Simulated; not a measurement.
# MoWSe4: a trial structure relaxed, part 2 of 4

Where does this trial cell of MoWSe4 go when cell and atoms are let free?

DFT PBE, scalar-relativistic, plane waves, PAW. The steps go on from the part before.

### Step 3. Rough relaxation on the coarse mesh

The input, input.yaml:

```yaml
crystal:
  lattice:
    - [0.0, 4.24778354, 4.24778354]
    - [4.24778354, 0.0, 4.24778354]
    - [4.24778354, 4.24778354, 0.0]
  atoms:
    - { symbol: Mo, position: [0.5, 0.5, 0.5], spin: 1.0 }
    - { symbol: W, position: [0.75, 0.75, 0.75] }
    - { symbol: Se, position: [0.10717056, 0.10717056, 0.10717056] }
    - { symbol: Se, position: [0.10717056, 0.10717056, 0.67848832] }
    - { symbol: Se, position: [0.10717056, 0.67848832, 0.10717056] }
    - { symbol: Se, position: [0.67848832, 0.10717056, 0.10717056] }
basis:
  ecutwfc: 420
kpoints:
  mp_grid: { grid: [4, 4, 4] }
hamiltonian:
  xc: pbe
scf:
  occupations: { method: gaussian, width: 0.1 }
  lower_state_search: "off"
output:
  forces: true
  stress: true
  eigenvalues: true
  populations: true
magnetization:
  spin_polarized: true
relax:
  adjacent_minimum: "off"
  f_tol: 0.04
  max_steps: 70
  cell: { stress_tol: 0.4 }
```

Launch:

```
> dft run input.yaml --threads 1 --pin off --max-ram 2560MiB --backend cpu --events-out ev --progress --plain --runs-dir out
```

Output:

```text
Warning: RAYON_NUM_THREADS=1 ignored (pool sized by the plan → 1); use --threads N
Engine: dft, aarch64-unknown-linux-gnu
Pseudopotentials: kind: paw
Pseudopotential: Mo, paw, valence charge 14, recommended cutoff 420 eV (normal), Mo.paw
Pseudopotential: W, paw, valence charge 14, recommended cutoff 420 eV (normal), W.paw
Pseudopotential: Se, paw, valence charge 16, recommended cutoff 420 eV (normal), Se.paw
Functional definition: PBE
  parameter kappa = 0.804
  parameter beta = 0.06672455060314922
  exchange = pbe_x(kappa = kappa, mu = beta*pi^2/3)
  correlation = pbe_c(beta = beta)
Crystal: 6 atoms, lattice volume = 153.291 Å³
Basis set: ecut = 420 eV, 2975 PW (Γ), exchange–correlation on 90×90×90 points (8 copies of the dense FFT grid, shifted against one another)
Bands: 56, of which v1, the nominal top of the filled ones, is band 46 counted from 1 (45 counted from 0)
Symmetry: 24 space group operations
Space group: F-43m (ITA 216), of the structure as read, at distance tolerance 5.4e-5 Å
Magnetic group: BNS 216.74 (UNI 1576), of the structure as read, at distance tolerance 5.4e-5 Å
k-points: 8 of 64 (time reversal used)
Non-local potential: Mo, projectors of the file, l = 0: 3, l = 1: 2, l = 2: 2, l = 3: 1
Non-local potential: W, projectors of the file, l = 0: 3, l = 1: 2, l = 2: 2, l = 3: 1
Non-local potential: Se, projectors of the file, l = 0: 2, l = 1: 2, l = 2: 3, l = 3: 1
PAW form: soft (Blöchl's): semilocal exchange-correlation on the pseudo side does not see the compensation charge
PAW one-centre angular grid: Mo, 590 points (default); XC on 64 Gauss nodes
PAW one-centre angular grid: W, 590 points (default); XC on 64 Gauss nodes
PAW one-centre angular grid: Se, 590 points (default); XC on 64 Gauss nodes
Initial density: superposition of atomic densities (chi_scale 0.1, normalization cell)
Starting moments: Σ|m| = 1 μB on 1 of 6 sites
Initial wavefunctions: pseudopotential atomic-orbital guess
Functional: x = pbe(κ = 0.804, μ = 0.2195149727645171), c = pbe(β = 0.06672455060314922)
SCF iter   1: F=—  HF=-37205.435407 eV  |F-HF|=—  |Δ(HF+E_count)|=         —  Δρ=5.22e-2 (↑5.22e-2 ↓3.57e-2)  dr2=3.55e1  dr2_m=2.07e-1  M=0.392 μB ∫|m|=0.785 μB  β_m=0.30  ethr=3.10e-3  ⟨swp⟩=6.2  Hψ=3544  notcnv=0
preconditioner: auto → Kerker (q_TF=auto, 2.506 Å⁻¹)  [metal: Δε(μ)=0.031 eV  Ē_g=6.410 eV  σ=0.100 eV  W_gap=0.17  n_scr=50 (ndim 8)  ℏωp=18.0 eV  f_vac=0.000  D(μ)=8.67/eV (n_scr^D=64)]
spin=Collinear: Kerker preconditioning applied to the charge; magnetization (m = ρ↑ − ρ↓) channel mixes plain (no charge-response kernel on spin).
SCF iter   2: F=—  HF=-37205.610917 eV  |F-HF|=—  |Δ(HF+E_count)|=   1.76e-1  Δρ=4.90e-2 (↑4.90e-2 ↓4.81e-2)  dr2=4.61e1  dr2_m=2.92e-2  M=1.010 μB ∫|m|=1.194 μB  β_m=1.00  ethr=3.10e-3  ⟨swp⟩=2.7  Hψ=1509  notcnv=0  defer=46
SCF iter   3: F=—  HF=-37203.868025 eV  |F-HF|=—  |Δ(HF+E_count)|=    1.74e0  Δρ=1.24e-2 (↑8.16e-3 ↓1.24e-2)  dr2=8.01e-1  dr2_m=4.77e-2  M=0.953 μB ∫|m|=1.617 μB  β_m=1.00  ethr=3.10e-3  ⟨swp⟩=2.1  Hψ=1183  notcnv=0  defer=39
SCF iter   4: F=—  HF=-37203.960883 eV  |F-HF|=—  |Δ(HF+E_count)|=   9.29e-2  Δρ=1.78e-2 (↑1.78e-2 ↓1.04e-2)  dr2=9.55e-1  dr2_m=2.25e-1  M=1.532 μB ∫|m|=2.797 μB  β_m=1.00  ethr=8.71e-4  ⟨swp⟩=2.0  Hψ=1221  notcnv=0  defer=50
SCF iter   5: F=—  HF=-37204.232140 eV  |F-HF|=—  |Δ(HF+E_count)|=   2.71e-1  Δρ=1.28e-2 (↑1.23e-2 ↓1.28e-2)  dr2=7.85e-1  dr2_m=1.34e-1  M=1.930 μB ∫|m|=3.886 μB  β_m=1.00  ethr=8.71e-4  ⟨swp⟩=2.1  Hψ=1266  notcnv=0  defer=46
SCF iter   6: F=—  HF=-37204.431864 eV  |F-HF|=—  |Δ(HF+E_count)|=   2.00e-1  Δρ=1.50e-2 (↑8.84e-3 ↓1.50e-2)  dr2=4.43e-1  dr2_m=1.76e-1  M=1.774 μB ∫|m|=5.124 μB  β_m=1.00  ethr=8.54e-4  ⟨swp⟩=2.2  Hψ=1352  notcnv=0  defer=43
SCF iter   7: F=—  HF=-37204.627677 eV  |F-HF|=—  |Δ(HF+E_count)|=   1.96e-1  Δρ=1.01e-2 (↑9.14e-3 ↓1.01e-2)  dr2=5.24e-2  dr2_m=1.23e-1  M=1.351 μB ∫|m|=6.184 μB  β_m=1.00  ethr=4.81e-4  ⟨swp⟩=2.0  Hψ=1122  notcnv=0  defer=43
SCF iter   8: F=—  HF=-37204.847851 eV  |F-HF|=—  |Δ(HF+E_count)|=   2.20e-1  Δρ=9.99e-3 (↑7.15e-3 ↓9.99e-3)  dr2=1.27e-1  dr2_m=9.03e-2  M=0.906 μB ∫|m|=7.090 μB  β_m=0.30  ethr=5.69e-5  ⟨swp⟩=2.1  Hψ=1489  notcnv=0  defer=41
Mixer restart at iter 8: flushing history
spin-set hold released at iteration 8 (site moments contracting): the magnetisation degrees of freedom join the quasi-Newton model from the next iteration; the mixer history was flushed
SCF iter   9: F=—  HF=-37204.921287 eV  |F-HF|=—  |Δ(HF+E_count)|=   7.34e-2  Δρ=7.49e-3 (↑6.53e-3 ↓7.49e-3)  dr2=3.12e-2  dr2_m=6.37e-2  M=0.842 μB ∫|m|=7.248 μB  β_m=0.65  ethr=5.69e-5  ⟨swp⟩=1.9  Hψ=1029  notcnv=0  defer=38
SCF iter  10: F=—  HF=-37205.071974 eV  |F-HF|=—  |Δ(HF+E_count)|=   1.51e-1  Δρ=6.93e-3 (↑2.05e-3 ↓6.93e-3)  dr2=1.22e-1  dr2_m=2.55e-2  M=0.626 μB ∫|m|=7.834 μB  β_m=0.68  ethr=3.39e-5  ⟨swp⟩=2.0  Hψ=1704  notcnv=0  defer=38
SCF iter  11: F=—  HF=-37205.086758 eV  |F-HF|=—  |Δ(HF+E_count)|=   1.48e-2  Δρ=1.75e-3 (↑1.75e-3 ↓1.15e-3)  dr2=9.57e-3  dr2_m=1.77e-3  M=0.620 μB ∫|m|=8.059 μB  β_m=0.71  ethr=3.39e-5  ⟨swp⟩=2.2  Hψ=1504  notcnv=0  defer=41
SCF iter  12: F=—  HF=-37205.088494 eV  |F-HF|=—  |Δ(HF+E_count)|=   1.74e-3  Δρ=5.51e-4 (↑5.51e-4 ↓5.06e-4)  dr2=1.53e-3  dr2_m=1.67e-4  M=0.609 μB ∫|m|=8.114 μB  β_m=0.86  ethr=1.04e-5  ⟨swp⟩=2.0  Hψ=1126  notcnv=0  defer=41
SCF iter  13: F=—  HF=-37205.089191 eV  |F-HF|=—  |Δ(HF+E_count)|=   6.97e-4  Δρ=3.10e-4 (↑3.10e-4 ↓1.76e-4)  dr2=3.30e-4  dr2_m=5.53e-5  M=0.633 μB ∫|m|=8.127 μB  β_m=0.90  ethr=1.66e-6  ⟨swp⟩=2.0  Hψ=1037  notcnv=0  defer=41
SCF iter  14: F=—  HF=-37205.089389 eV  |F-HF|=—  |Δ(HF+E_count)|=   1.99e-4  Δρ=1.43e-4 (↑1.43e-4 ↓4.72e-5)  dr2=1.17e-4  dr2_m=8.02e-6  M=0.638 μB ∫|m|=8.152 μB  β_m=0.78  ethr=3.58e-7  ⟨swp⟩=2.0  Hψ=1553  notcnv=0  defer=41
SCF iter  15: F=—  HF=-37205.089389 eV  |F-HF|=—  |Δ(HF+E_count)|=   8.35e-7  Δρ=3.45e-5 (↑3.36e-5 ↓3.45e-5)  dr2=1.26e-5  dr2_m=7.04e-7  M=0.639 μB ∫|m|=8.165 μB  β_m=0.89  ethr=1.27e-7  ⟨swp⟩=2.8  Hψ=1538  notcnv=0  defer=41
SCF iter  16: F=—  HF=-37205.089472 eV  |F-HF|=—  |Δ(HF+E_count)|=   8.39e-5  Δρ=8.38e-6 (↑8.38e-6 ↓7.44e-6)  dr2=3.71e-7  dr2_m=5.00e-8  M=0.640 μB ∫|m|=8.167 μB  β_m=0.94  ethr=1.36e-8  ⟨swp⟩=2.0  Hψ=1029  notcnv=0  defer=41
iter 17 did not close the SCF: its close was put off until two iterations running show no level that it waits for move by more than its bar (scf_convergence_deferred on its scf_iter line)
SCF iter  17: F=-37205.089473 eV  HF=-37205.089473 eV  |F-HF|=1.29e-8  |Δ(HF+E_count)|=   1.12e-7  Δρ=2.06e-6 (↑1.70e-6 ↓2.06e-6)  dr2=2.56e-8  dr2_m=2.33e-9  M=0.641 μB ∫|m|=8.167 μB  β_m=0.97  ethr=1.09e-10  ⟨swp⟩=7.6  Hψ=3385  notcnv=0
iter 18 did not close the SCF: its close was put off until two iterations running show no level that it waits for move by more than its bar (scf_convergence_deferred on its scf_iter line)
SCF iter  18: F=-37205.089473 eV  HF=-37205.089473 eV  |F-HF|=1.16e-10  |Δ(HF+E_count)|=   6.18e-9  Δρ=4.20e-7 (↑4.20e-7 ↓3.60e-7)  dr2=8.76e-10  dr2_m=1.17e-10  M=0.641 μB ∫|m|=8.167 μB  β_m=0.99  ethr=2.78e-11  ⟨swp⟩=2.0  Hψ=2284  notcnv=0
SCF iter  19: F=-37205.089473 eV  HF=-37205.089473 eV  |F-HF|=2.91e-11  |Δ(HF+E_count)|=  3.78e-10  Δρ=7.44e-8 (↑7.44e-8 ↓6.76e-8)  dr2=6.90e-11  dr2_m=1.47e-12  M=0.641 μB ∫|m|=8.167 μB  ethr=1.00e-12  ⟨swp⟩=1.0  Hψ=2096  notcnv=0
SCF 1 converged in 19 iterations: F = -37205.089473 eV  dr2 = 6.90e-11
relax step   1: F+E_penalty+E_count = -37205.08947259 eV  Δ(F+E_penalty+E_count) = +0.000e0 eV  max|allowed force component| = 1.486e0 eV/Å  Δτ_max = 0.0000 Å  P = -3.494 GPa  Ω = 153.291 Å³  (19 SCF iters, dr2 threshold 1.00e-7 eV, accepted)
[... 18 lines left out ...]
relax step   2: F+E_penalty+E_count = -37206.98764105 eV  Δ(F+E_penalty+E_count) = -1.898e0 eV  max|allowed force component| = 4.930e-1 eV/Å  Δτ_max = 0.1949 Å  P = -5.345 GPa  Ω = 132.374 Å³  energy of the carried Pulay correction = +2.543e-3 eV  (9 SCF iters, dr2 threshold 6.00e-7 eV, accepted)
[... 21 lines left out ...]
relax step   3: F+E_penalty+E_count = -37207.49258950 eV  Δ(F+E_penalty+E_count) = -5.049e-1 eV  max|allowed force component| = 4.306e-1 eV/Å  Δτ_max = 0.1017 Å  P = -0.212 GPa  Ω = 112.989 Å³  energy of the carried Pulay correction = +5.258e-3 eV  (13 SCF iters, dr2 threshold 6.00e-7 eV, accepted)
[... 19 lines left out ...]
relax step   4: F+E_penalty+E_count = -37207.54180894 eV  Δ(F+E_penalty+E_count) = -4.922e-2 eV  max|allowed force component| = 1.001e-2 eV/Å  Δτ_max = 0.0350 Å  P = +0.062 GPa  Ω = 111.876 Å³  energy of the carried Pulay correction = +5.426e-3 eV  (11 SCF iters, dr2 threshold 6.00e-7 eV, accepted)
[... 15 lines left out ...]
relax step   5: F+E_penalty+E_count = -37207.53796953 eV  Δ(F+E_penalty+E_count) = +3.839e-3 eV  max|allowed force component| = 1.003e-2 eV/Å  Δτ_max = 0.0000 Å  P = +0.051 GPa  Ω = 111.876 Å³  stress off target by 5.15e-2 GPa  SCF on the basis re-selected at this cell (its energy is not comparable with the rows above)  (8 SCF iters)
basis re-selected at this cell: Δ(F+E_penalty+E_count) = +3.839e-3 eV, ΔP = -0.010 GPa vs the last step (what re-selecting the basis moved, of the pressure what is left beyond the Pulay correction that the steps carried, after the strain that the cell walked since its last selection, with what the two solves' SCF thresholds leave and, on support functions, any second-order correction that the steps lacked; it is no measure of the basis error at this ecutwfc). The dense FFT grid was sized anew with the basis: this SCF ran on 40×40×40 points, the steps before it on 45×45×45, so part of this shift can come from that change (see relax.cell in the input reference). This SCF's stress stands 5.15e-2 GPa from its target on what of the cell is left free (relax.cell.stress_tol is 4.00e-1 GPa) and its largest allowed force component is 1.00e-2 eV/Å (relax.f_tol is 4.00e-2 eV/Å): within both
SCF converged after 8 iterations
Magnetization: 0.1308 μB (46.0654 up, 45.9346 down)
Absolute magnetization: 2.9467 μB (∫|ρ↑−ρ↓|, with the PAW one-centre terms)
Spin contamination: 0.9076 ħ² per cell (⟨S²⟩ above its minimum at these occupations)
Per-site moments (μB) at R_I (Å): [(1.3955806878725536, 1.3081061835319778), (-1.0850919327595945, 1.30802340048518), (-0.02328288128446351, 1.1151330979980112), (-0.023282881284463743, 1.1151330979980112), (-0.023282881284463847, 1.1151330979980112), (-0.02328288128446367, 1.1151330979980112)]
Free energy (F): -37207.537970 eV
Harris-Foulkes:  -37207.537970 eV  (|F-HF|=6.18e-10)
Internal energy: -37207.507233 eV  (E = F + TS)
E sigma→0 (E₀):  -37207.522601 eV
Entropy (-TS):   -0.030736 eV (-5.123 meV/atom)
Fermi energy:    15.214110 eV
--- Per-component energies (eV) ---
  E_band       = -1497.442847
  E_kinetic    = 1356.485152
  E_local      = -9945.159967  (includes V_loc(G=0)·N_el)
  E_nonlocal   = -2223.939069
  E_hartree    = 4787.131930
  E_xc         = -862.331734
  E_vxc        = -854.231769  (∫ρ·V_xc dr)
  E_paw        = -19415.209598  (= ΣΔE_a)
  E_vpaw       = 595.140902  (= ΣTr[D̂ρ^β])
  E_aug_tail   = -0.002393  (compensation charges beyond the density's cutoff)
  E_ewald      = -10904.481554
  E_smearing   = -0.030736  (= −TS)
  E_closure    = -0.000000  (closes the sum)
  Σ components = -37207.537970   (vs F -37207.537970, Δ=0.00e0)
--- Forces (eV/Å), atoms counted from 1 ---
  atom   1  Mo     0.00000000    -0.00000000     0.00000000
  atom   2  W     -0.00000000     0.00000000    -0.00000000
  atom   3  Se    -0.01003083    -0.01003083    -0.01003083
  atom   4  Se     0.01003083     0.01003083    -0.01003083
  atom   5  Se     0.01003083    -0.01003083     0.01003083
  atom   6  Se    -0.01003083     0.01003083     0.01003083
  max |Σ_I F_I| component: 3.64e-17 eV/Å
--- Stress (GPa, compression-positive) ---
        0.051493       0.000000       0.000000
        0.000000       0.051493       0.000000
        0.000000       0.000000       0.051493
  P = ⅓ Tr σ = 0.0515 GPa (0.515 kbar)
--- Band table (eV; the first three rows and the last of 16) ---
  k-point 0 ↑: bands = ["-59.1398", "-46.4623", "-34.0653", "-34.0490", "-34.0490", "-34.0490", "-34.0450", "-34.0450", "-34.0195", "-34.0195", "-34.0195", "-34.0054", "-34.0054", "-34.0054", "-33.9946", "-33.9946", "-33.9946", "-33.9884", "-33.9884", "-33.9818", "-33.9818", "-33.9818", "-23.2274", "-23.2274", "-23.2274", "-20.5669", "-20.5669", "-20.5669", "-2.4706", "2.3370", "2.3370", "2.3370", "5.5755", "8.1307", "8.1307", "8.1307", "9.2486", "9.2486", "12.5310", "13.9642", "13.9642", "13.9642", "15.3222", "15.3222", "16.3447", "16.3447", "16.3447", "16.5261", "16.5261", "16.5261", "16.8677", "16.8677", "17.4041", "17.4041", "17.4041", "18.3623"]
[... 3 lines left out ...]
--- Relaxed structure (4 steps of the walk, 4 accepted, 1 SCFs on fresh bases) ---
  F+E_penalty+E_count = -37207.53796953 eV   max|allowed force component| = 1.003e-2 eV/Å   (the final SCF, on the basis selected at the relaxed cell)
  cell:  # Å, volume = 111.8760 Å³
    - [-4.888711477671855e-33, 3.824449628264653, 3.824449628264653]
    - [3.824449628264653, -5.081234437766894e-34, 3.824449628264653]
    - [3.824449628264653, 3.824449628264653, -1.029123474689658e-32]
  atoms:
    - { symbol: Mo, position: [0.5, 0.5, 0.5] }
    - { symbol: W, position: [0.7500000000000001, 0.7500000000000001, 0.7500000000000001] }
    - { symbol: Se, position: [0.12495649042245877, 0.12495649042245877, 0.12495649042245877] }
    - { symbol: Se, position: [0.12495649042245877, 0.12495649042245877, 0.6251305287326236] }
    - { symbol: Se, position: [0.12495649042245877, 0.6251305287326236, 0.12495649042245877] }
    - { symbol: Se, position: [0.6251305287326236, 0.12495649042245877, 0.12495649042245877] }
--- Löwdin populations: 6 sites ---
  site symbol       q [e]    m [muB]
     0     Mo     13.9348     1.5893
     1      W     13.7672    -1.3250
     2     Se     15.9164    -0.0264
     3     Se     15.9164    -0.0264
     4     Se     15.9164    -0.0264
     5     Se     15.9164    -0.0264
  spilling = 0.006875 (of n_electrons = 92.000000)
```

Wall time 90 s (1 thread of Arm Neoverse V2, shared host); peak memory 0.49 GiB.

The steps of the relaxation:

| step | energy from step 1 (eV/cell) | largest force component (eV/Å) | pressure (GPa) | volume (Å³) |
| --- | --- | --- | --- | --- |
| 1 | 0.0000 | 1.4865 | -3.49 | 153.29 |
| 2 | -1.8982 | 0.4930 | -5.35 | 132.37 |
| 3 | -2.4031 | 0.4306 | -0.21 | 112.99 |
| 4 | -2.4523 | 0.0100 | 0.06 | 111.88 |
| 5 | -2.4485 | 0.0100 | 0.05 | 111.88 |

Step 1 is the start. Step 5 repeats the geometry before it on a plane-wave basis chosen anew for that cell, so its energy need not be comparable with the rows above.

Lengths and angles in the start's conventional setting:

|  | before | after | change |
| --- | --- | --- | --- |
| a (Å) | 8.496 | 7.649 | -10.0 % |
| b (Å) | 8.496 | 7.649 | -10.0 % |
| c (Å) | 8.496 | 7.649 | -10.0 % |
| volume (Å³/atom) | 25.55 | 18.65 | -27.0 % |
| shortest distance (Å) | 2.575 | 2.703 | +5.0 % |
| space group (0.01 Å) | F-43m | F-43m | same |

Forces and stress were held to the start's 24 operations: a distortion of lower symmetry was not tested.

Site by site:

```csv
atom,moment in the atom's sphere (μB),Löwdin electrons
Mo1,1.40,13.93
W2,-1.09,13.77
Se3,-0.02,15.92
Se4,-0.02,15.92
Se5,-0.02,15.92
Se6,-0.02,15.92
```

The Löwdin counts miss 0.63 of the 92 electrons, which the atomic orbitals do not span, so they are no charges.

(Part 2 of 4 ends here.)
